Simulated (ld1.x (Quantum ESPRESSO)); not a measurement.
# A TM potential for chlorine, from input to tests

Do these settings give a usable potential? It is generated, then checked for transferability, scattering, ghosts and hardness.

Program: ld1.x (Quantum ESPRESSO) 7.5. Reference atom: PBEsol, scalar-relativistic, spherical and spin-unpolarised. All values are calculated.

## 1. Settings

The settings as typed:

```
element                 : chlorine (Cl, Z = 17)
type                    : norm-conserving Troullier–Martins (Kleinman–Bylander form)
frozen core             : [Ne]
valence charge          : 7
reference configuration : 3s2 3p5
partial waves           : 3p (bound): rc 1.05 bohr; 3d channel at 0.35 Ry: rc 1.05 bohr; 3s (bound): rc 1.35 bohr
local potential         : the s channel
core correction         : Bessel-smoothed model core, default radius (core density twice the valence density)
```

The outer shells as boxes (Hund's rule for the drawing; the calculation is spin-unpolarised):

```
[Ne] core
3s [↑↓]
3p [↑↓][↑↓][↑ ]
```

## 2. Generation

Input file Cl.in:

```
 &input
   title='Cl', zed=17., rel=1, dft='PBESOL', iswitch=3,
   config='[Ne] 3s2 3p5 3d-2',
   nld=3, rlderiv=1.50, eminld=-4.0, emaxld=5.0, deld=0.02
 /
 &inputp
   pseudotype=2, tm=.true., lloc=0,
   nlcc=.true., new_core_ps=.true.,
   file_pseudopw='Cl.UPF', file_wfcaegen='ae.wfc', file_wfcncgen='nc.wfc', file_beta='beta', file_chi='chi'
 /
3
3P  2  1   5.00   0.00  1.05  1.05  0.0
3D  3  2  -2.00   0.35  1.05  1.05  0.0
3S  1  0   2.00   0.00  1.35  1.35  0.0
 &test
   configts(1)='3s2 3p5'
 /
```

Run with:

```bash
$ ld1.x < Cl.in > Cl.out
```

Output in Cl.out (without the banner and most projector matrices):

```text
     Program LD1 v.7.5
     --------------------------- All-electron run ----------------------------

     Cl
     scalar relativistic calculation

     atomic number is 17.00
     dft =PBESOL   lsd =0 sic =0 latt =0  beta=0.20 tr2=1.0E-14
     Exchange-correlation= PBESOL
                           (   1   4  10   8   0   0   0)
     mesh =1157 r(mesh) = 101.16842 a.u. xmin = -7.00 dx = 0.01250
     1 Ry =  13.60569312 eV, c = 137.03599908

     n l     nl                  e(Ry)          e(Ha)          e(eV)
     1 0     1S 1( 2.00)      -201.8877      -100.9439     -2746.8221
     2 0     2S 1( 2.00)       -18.5357        -9.2678      -252.1910
     2 1     2P 1( 6.00)       -14.0691        -7.0346      -191.4200
     3 0     3S 1( 2.00)        -1.5154        -0.7577       -20.6182
     3 1     3P 1( 5.00)        -0.6293        -0.3146        -8.5614

     final scf error:  6.6E-15 reached in  21 iterations

     Etot =    -921.482478 Ry,    -460.741239 Ha,  -12537.407812 eV

     Ekin =     925.459962 Ry,     462.729981 Ha,   12591.524236 eV
     Encl =   -2198.997510 Ry,   -1099.498755 Ha,  -29918.885304 eV
     Eh   =     406.773187 Ry,     203.386593 Ha,    5534.431147 eV
     Exc  =     -54.718116 Ry,     -27.359058 Ha,    -744.477891 eV

     normalization and overlap integrals

     s(1S/1S) =  1.000000  <r> =   0.0911  <r2> =    0.0112  r(max) =   0.0596
     s(2S/2S) =  1.000000  <r> =   0.4448  <r2> =    0.2351  r(max) =   0.3603
     s(2P/2P) =  1.000000  <r> =   0.4073  <r2> =    0.2067  r(max) =   0.3025
     s(3S/3S) =  1.000000  <r> =   1.5369  <r2> =    2.7512  r(max) =   1.2735
     s(3P/3P) =  1.000000  <r> =   1.8431  <r2> =    4.0978  r(max) =   1.4252

     ------------------------ End of All-electron run ------------------------

     --------------------- Generating NC pseudopotential ---------------------

      Generating local pot.: lloc=0, matching radius rcloc =   1.3500

      Computing core charge for nlcc:

       r > 0.79 : true rho core
      Core charge pseudized with two Bessel functions
      Integrated core pseudo-charge :   5.17

      Wfc   3P  rcut= 1.043  Using Troullier-Martins method

      Wfc   3D  rcut= 1.043  Using Troullier-Martins method

     ------------------- End of pseudopotential generation -------------------

     [... the all-electron block is printed once more ...]


     Computing logarithmic derivative in   1.50766
     Computing logarithmic derivative in   1.50766
     Computing the partial wave expansion
       no projector for channel:   0
     R is outside the sphere for l=    1 j= 0.00
     R is outside the sphere for l=    2 j= 0.00

     ---------------------- Testing the pseudopotential ----------------------

     Cl
     scalar relativistic calculation

     atomic number is 17.00   valence charge is  7.00
     dft =PBESOL   lsd =0 sic =0 latt =0  beta=0.20 tr2=1.0E-14
     mesh =1157 r(mesh) = 101.16842 xmin = -7.00 dx = 0.01250

     n l     nl             e AE (Ry)        e PS (Ry)    De AE-PS (Ry)
     1 0     3S   1( 2.00)       -1.51541       -1.51543        0.00002
     2 1     3P   1( 5.00)       -0.62925       -0.62923       -0.00003

     eps = 8.3E-15  iter =  8

     Etot =    -921.482478 Ry,    -460.741239 Ha,  -12537.407812 eV
     Etotps =   -42.505769 Ry,     -21.252885 Ha,    -578.320454 eV

     Ekin =      11.102868 Ry,       5.551434 Ha,     151.062210 eV
     Encl =     -58.252000 Ry,     -29.126000 Ha,    -792.558840 eV
     Ehrt =      25.294466 Ry,      12.647233 Ha,     344.148742 eV
     Ecxc =     -18.723146 Ry,      -9.361573 Ha,    -254.741378 eV
     (Ecc =     -12.566897 Ry,      -6.283449 Ha,    -170.981351 eV)
     Epseu=      -1.927957 Ry,      -0.963978 Ha,     -26.231188 eV

     ---------------------- End of pseudopotential test ----------------------
```

Run time: 0.97 s. Hardware: 1 thread of Neoverse-V1, shared host. This counts the later configuration tests of the new file too.

All-electron and pseudo partial waves u(r) = r·R(r), from the program's wave files:

```
r (bohr)    3p AE   3p PS    3s AE   3s PS
   0.068  -0.1164  0.0095   0.2042  0.0277
   0.135  -0.2667  0.0362  -0.0624  0.0560
   0.202  -0.3489  0.0758  -0.3068  0.0862
   0.270  -0.3552  0.1234  -0.4255  0.1201
   0.338  -0.3018  0.1720  -0.4222  0.1582
   0.405  -0.2118  0.2163  -0.3348  0.2011
   0.473  -0.0997  0.2558  -0.1962  0.2510
   0.540   0.0184  0.2906  -0.0370  0.3072
   0.608   0.1375  0.3254   0.1282  0.3714
   0.675   0.2483  0.3636   0.2826  0.4411
   0.742   0.3496  0.4092   0.4219  0.5152
   0.810   0.4409  0.4644   0.5441  0.5922
   0.878   0.5202  0.5261   0.6461  0.6667
   0.945   0.5864  0.5870   0.7269  0.7335
   1.013   0.6419  0.6419   0.7898  0.7908
   1.080   0.6857  0.6857   0.8346  0.8343
   1.148   0.7199  0.7199   0.8645  0.8643
   1.215   0.7446  0.7446   0.8807  0.8807
   1.283   0.7616  0.7616   0.8856  0.8856
   1.350   0.7713  0.7713   0.8810  0.8810
   1.418   0.7750  0.7750   0.8684  0.8684
   1.485   0.7735  0.7735   0.8497  0.8497
   1.553   0.7675  0.7675   0.8259  0.8259
   1.620   0.7580  0.7580   0.7986  0.7986
   1.688   0.7452  0.7452   0.7682  0.7682
   1.755   0.7303  0.7303   0.7363  0.7363
```

## 3. Testing the new file in other configurations

Input file Cl.test.in:

```
 &input
   title='Cl', zed=17., rel=1, dft='PBESOL', iswitch=2,
   config='[Ne] 3s2 3p5 3d-2'
 /
 &test
   file_pseudo='Cl.UPF', nconf=8,
   configts(1)='3s2 3p5',
   configts(2)='3s2 3p4',
   configts(3)='3s2 3p3',
   configts(4)='3s2 3p2',
   configts(5)='3s1 3p5',
   configts(6)='3s1 3p6',
   configts(7)='3s2 3p5.3',
   configts(8)='3s2 3p4.5'
 /
```

Run with:

```bash
$ ld1.x < Cl.test.in > Cl.test.out
```

Cl.test.out, the pseudopotential blocks:

```text
     ---------------------- Testing the pseudopotential ----------------------

     Cl
     scalar relativistic calculation

     atomic number is 17.00   valence charge is  7.00
     dft =PBESOL   lsd =0 sic =0 latt =0  beta=0.20 tr2=1.0E-14
     mesh =1157 r(mesh) = 101.16842 xmin = -7.00 dx = 0.01250

     n l     nl             e AE (Ry)        e PS (Ry)    De AE-PS (Ry)
     1 0     3S   1( 2.00)       -1.51541       -1.51543        0.00002
     2 1     3P   1( 5.00)       -0.62925       -0.62923       -0.00003

     eps = 8.4E-15  iter =  8

     Etot =    -921.482478 Ry,    -460.741239 Ha,  -12537.407812 eV
     Etotps =   -42.505769 Ry,     -21.252885 Ha,    -578.320454 eV

     Ekin =      11.102868 Ry,       5.551434 Ha,     151.062210 eV
     Encl =     -58.252000 Ry,     -29.126000 Ha,    -792.558840 eV
     Ehrt =      25.294466 Ry,      12.647233 Ha,     344.148742 eV
     Ecxc =     -18.723146 Ry,      -9.361573 Ha,    -254.741378 eV
     (Ecc =     -12.566897 Ry,      -6.283449 Ha,    -170.981351 eV)
     Epseu=      -1.927957 Ry,      -0.963978 Ha,     -26.231188 eV

     ---------------------- End of pseudopotential test ----------------------

     ---------------------- Testing the pseudopotential ----------------------

     Cl
     [...]
     n l     nl             e AE (Ry)        e PS (Ry)    De AE-PS (Ry)
     1 0     3S   1( 2.00)       -2.35258       -2.35152       -0.00106
     2 1     3P   1( 4.00)       -1.42444       -1.42358       -0.00086

     eps = 1.6E-15  iter =  6

     Etot =    -920.465589 Ry,    -460.232794 Ha,  -12523.572332 eV
     Etotps =   -41.489160 Ry,     -20.744580 Ha,    -564.488774 eV
     dEtot_ae =       1.016889 Ry
     dEtot_ps =       1.016610 Ry,   Delta E=       0.000279 Ry

     [...]
     ---------------------- End of pseudopotential test ----------------------

     ---------------------- Testing the pseudopotential ----------------------

     Cl
     [...]
     n l     nl             e AE (Ry)        e PS (Ry)    De AE-PS (Ry)
     1 0     3S   1( 2.00)       -3.29449       -3.29125       -0.00325
     2 1     3P   1( 3.00)       -2.32496       -2.32229       -0.00267

     eps = 7.1E-15  iter = 10

     Etot =    -918.598883 Ry,    -459.299442 Ha,  -12498.174506 eV
     Etotps =   -39.623984 Ry,     -19.811992 Ha,    -539.111772 eV
     dEtot_ae =       2.883595 Ry
     dEtot_ps =       2.881785 Ry,   Delta E=       0.001810 Ry

     [...]
     ---------------------- End of pseudopotential test ----------------------

     ---------------------- Testing the pseudopotential ----------------------

     Cl
     [...]
     n l     nl             e AE (Ry)        e PS (Ry)    De AE-PS (Ry)
     1 0     3S   1( 2.00)       -4.32060       -4.31406       -0.00654  !
     2 1     3P   1( 2.00)       -3.31202       -3.30661       -0.00542  !

     eps = 5.5E-16  iter =  9

     Etot =    -915.787193 Ry,    -457.893597 Ha,  -12459.919519 eV
     Etotps =   -36.816074 Ry,     -18.408037 Ha,    -500.908198 eV
     dEtot_ae =       5.695284 Ry
     dEtot_ps =       5.689696 Ry,   Delta E=       0.005589 Ry

     [...]
     ---------------------- End of pseudopotential test ----------------------

     ---------------------- Testing the pseudopotential ----------------------

     Cl
     [...]
     n l     nl             e AE (Ry)        e PS (Ry)    De AE-PS (Ry)
     1 0     3S   1( 1.00)       -2.39960       -2.39788       -0.00173
     2 1     3P   1( 5.00)       -1.46547       -1.46429       -0.00118

     eps = 5.5E-15  iter = 13

     Etot =    -919.534429 Ry,    -459.767215 Ha,  -12510.903260 eV
     Etotps =   -40.558362 Ry,     -20.279181 Ha,    -551.824625 eV
     dEtot_ae =       1.948049 Ry
     dEtot_ps =       1.947407 Ry,   Delta E=       0.000641 Ry

     [...]
     ---------------------- End of pseudopotential test ----------------------

     ---------------------- Testing the pseudopotential ----------------------

     Cl
     [...]
     n l     nl             e AE (Ry)        e PS (Ry)    De AE-PS (Ry)
     1 0     3S   1( 1.00)       -1.56365       -1.56316       -0.00049
     2 1     3P   1( 6.00)       -0.66919       -0.66897       -0.00022

     eps = 7.2E-16  iter =  7

     Etot =    -920.592127 Ry,    -460.296064 Ha,  -12525.293977 eV
     Etotps =   -41.615514 Ry,     -20.807757 Ha,    -566.207918 eV
     dEtot_ae =       0.890351 Ry
     dEtot_ps =       0.890255 Ry,   Delta E=       0.000096 Ry

     [...]
     ---------------------- End of pseudopotential test ----------------------

     ---------------------- Testing the pseudopotential ----------------------

     Cl
     [...]
     n l     nl             e AE (Ry)        e PS (Ry)    De AE-PS (Ry)
     1 0     3S   1( 2.00)       -1.28992       -1.29008        0.00016
     2 1     3P   1( 5.30)       -0.41595       -0.41601        0.00007

     eps = 1.4E-16  iter =  9

     Etot =    -921.638910 Ry,    -460.819455 Ha,  -12539.536175 eV
     Etotps =   -42.662224 Ry,     -21.331112 Ha,    -580.449122 eV
     dEtot_ae =      -0.156432 Ry
     dEtot_ps =      -0.156454 Ry,   Delta E=       0.000022 Ry

     [...]
     ---------------------- End of pseudopotential test ----------------------

     ---------------------- Testing the pseudopotential ----------------------

     Cl
     [...]
     n l     nl             e AE (Ry)        e PS (Ry)    De AE-PS (Ry)
     1 0     3S   1( 2.00)       -1.91910       -1.91870       -0.00039
     2 1     3P   1( 4.50)       -1.01205       -1.01172       -0.00033

     eps = 9.3E-15  iter =  8

     Etot =    -921.073510 Ry,    -460.536755 Ha,  -12531.843527 eV
     Etotps =   -42.096849 Ry,     -21.048424 Ha,    -572.756803 eV
     dEtot_ae =       0.408967 Ry
     dEtot_ps =       0.408921 Ry,   Delta E=       0.000047 Ry

     [...]
     ---------------------- End of pseudopotential test ----------------------
```

Energies count from the reference configuration 3s2 3p5; the error is all-electron less pseudo.

```csv
valence configuration,charge,ΔE all-electron (eV),error AE − PS (meV)
3s2 3p4,+1,13.835,+3.8
3s2 3p3,+2,39.233,+25
3s2 3p2,+3,77.488,+76
3s1 3p5,+1,26.505,+8.7
3s1 3p6,0,12.114,+1.3
3s2 3p5.3,-0.3,-2.128,+0.3
3s2 3p4.5,+0.5,5.564,+0.6
```

## 4. Scattering by logarithmic derivatives

Taken from the files of the generation run. The phase is arctan(r·u′/u) with u = r·R, unwrapped, with energies in Ry. A pole is an energy at which the radial function vanishes at the test radius. The pseudo phase is shifted by a multiple of π to meet the all-electron one at the reference energy. Levels narrower than the energy grid can be missing from the poles. The last column is the largest difference on the grid between −1 and +1 Ry.

| channel | radius (bohr) | reference (Ry) | poles AE | poles PS | window around the reference with phases within 0.05 rad (Ry) | largest difference near zero (rad) |
| --- | --- | --- | --- | --- | --- | --- |
| s | 1.51 | -1.52 | 3.27 | 3.03 | the whole range | 0.005 |
| p | 1.51 | -0.63 | 4.51 | 4.14 | the whole range | 0.006 |
| d | 1.51 | 0.35 | none | none | the whole range | 0.001 |

Phases (rad) along the scan:

```csv
E (Ry),p AE,p PS,d AE,d PS
-4.00,1.127,1.123,1.245,1.246
-3.52,1.078,1.074,1.225,1.226
-3.04,1.014,1.010,1.202,1.202
-2.56,0.925,0.921,1.172,1.173
-2.08,0.796,0.792,1.136,1.137
-1.60,0.599,0.596,1.090,1.090
-1.12,0.295,0.294,1.027,1.028
-0.64,-0.125,-0.125,0.940,0.940
-0.16,-0.556,-0.557,0.811,0.811
0.32,-0.879,-0.882,0.607,0.607
0.80,-1.089,-1.095,0.276,0.277
1.28,-1.227,-1.235,-0.196,-0.194
1.76,-1.323,-1.332,-0.663,-0.658
2.24,-1.392,-1.403,-0.986,-0.979
2.72,-1.445,-1.458,-1.186,-1.179
3.20,-1.487,-1.502,-1.315,-1.307
3.68,-1.522,-1.539,-1.403,-1.395
4.16,-1.552,-1.572,-1.469,-1.459
4.64,-1.578,-1.601,-1.520,-1.510
```

## 5. Cutoff and ghost test in a Bessel basis

A separate test, outside the generator: the pseudo-atom's Hamiltonian at the reference potential is diagonalised in spherical Bessel functions j_l(qr) that vanish at 20 bohr, with q² up to the cutoff.

All-electron valence levels (Ry): 3p -0.6292, 3s -1.5154. The lowest levels of each channel (Ry) by cutoff; the last column sums, over occupied levels, occupation times the distance from the level at 400 Ry. A positive value at high cutoff is not a bound level.

```csv
cutoff (Ry),p #1,d #1,s #1,f #1,Σ f·Δε (mRy)
8,-0.5408,0.0753,-1.2950,0.1192,883.2
15,-0.5827,0.0752,-1.4326,0.1192,398.6
30,-0.5831,0.0751,-1.5076,0.1192,246.3
45,-0.5872,0.0751,-1.5096,0.1192,221.8
70,-0.6113,0.0750,-1.5150,0.1192,90.5
100,-0.6277,0.0750,-1.5152,0.1192,8.1
160,-0.6289,0.0750,-1.5154,0.1192,1.9
180,-0.6291,0.0750,-1.5155,0.1192,0.9
230,-0.6291,0.0750,-1.5155,0.1192,0.5
400,-0.6292,0.0750,-1.5155,0.1192,0.0
```

The sum stays within 10 mRy from 100 Ry and within 1 mRy from 180 Ry. The sum leaves out empty levels, which can need more. Ghost test: no level below the all-electron spectrum of its channel (p, d, s, f tested).

## 6. What came out

| quantity | value |
| --- | --- |
| cutoffs for 10 and 1 mRy, occupied levels | 100 Ry and 180 Ry |
| bound ghosts | none found |
| largest test error (AE − PS) | +76 meV, for 3s2 3p2 |
| largest phase difference near zero energy, channels read | 0.006 rad |

What this shows: By total energies transferability is fair: the largest error is 76 meV on 77.5 eV, for 3s2 3p2. That test lies far up in energy; among those under 40 eV, nearer to bonding, the largest error is 25 meV. The potential is hard: the looser tolerance needs 100 Ry. The slowest occupied level is 3p: taken alone it needs 110 Ry to come within 1 mRy, against 70 Ry for 3s. No bound ghost shows below the valence levels. Near zero energy the phases of the channels with partial waves agree within 0.006 rad. All of this concerns the isolated atom, not yet a solid.
